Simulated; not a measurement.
# Rb (Rb, isolated atom): the cost of one run

Computed with an electronic-structure code (DFT, plane waves (500 eV) with PBE-made PAW files, scalar-relativistic; functionals as named at each step, unless a step says otherwise).

**1. Starting point**

Periodic box: 14.0 × 14.4 × 14.8 Å.

Coordinates:

```xyz
1
Lattice="14.0000 0.0000 0.0000 0.0000 14.4000 0.0000 0.0000 0.0000 14.8000" Properties=species:S:1:pos:R:3 pbc="T T T"
Rb    7.0000    7.2000    7.4000
```

**2. r²SCAN**

The run with r²SCAN.

The input, input.yaml:

```yaml
crystal:
  lattice:
    - [14.0, 0.0, 0.0]
    - [0.0, 14.4, 0.0]
    - [0.0, 0.0, 14.8]
  atoms:
    - { symbol: Rb, position: [0.5, 0.5, 0.5], spin: 0.994 }
  symmetry: { detect: false, time_reversal: true }
hamiltonian:
  xc: r2scan
  pseudopotentials:
    kind: paw
    paw:
      Rb: "pseudopotentials/Rb.paw"
basis:
  ecutwfc: 500
  fft_grid_basis: typed
kpoints:
  mp_grid: { grid: [1, 1, 1], shift: [0, 0, 0] }
magnetization:
  spin_polarized: true
scf:
  occupations: { method: fermi_dirac, width: 0.01 }
```

Command:

```sh
$ dft run input.yaml --threads 4 --pin off --max-ram 10240MiB --backend cpu --events-out ev --progress --plain --runs-dir out
```

Q: Estimate wall time and peak memory on 4 threads of Arm Neoverse V1, shared host.

About 10 min, with a peak of 5.7 GiB.
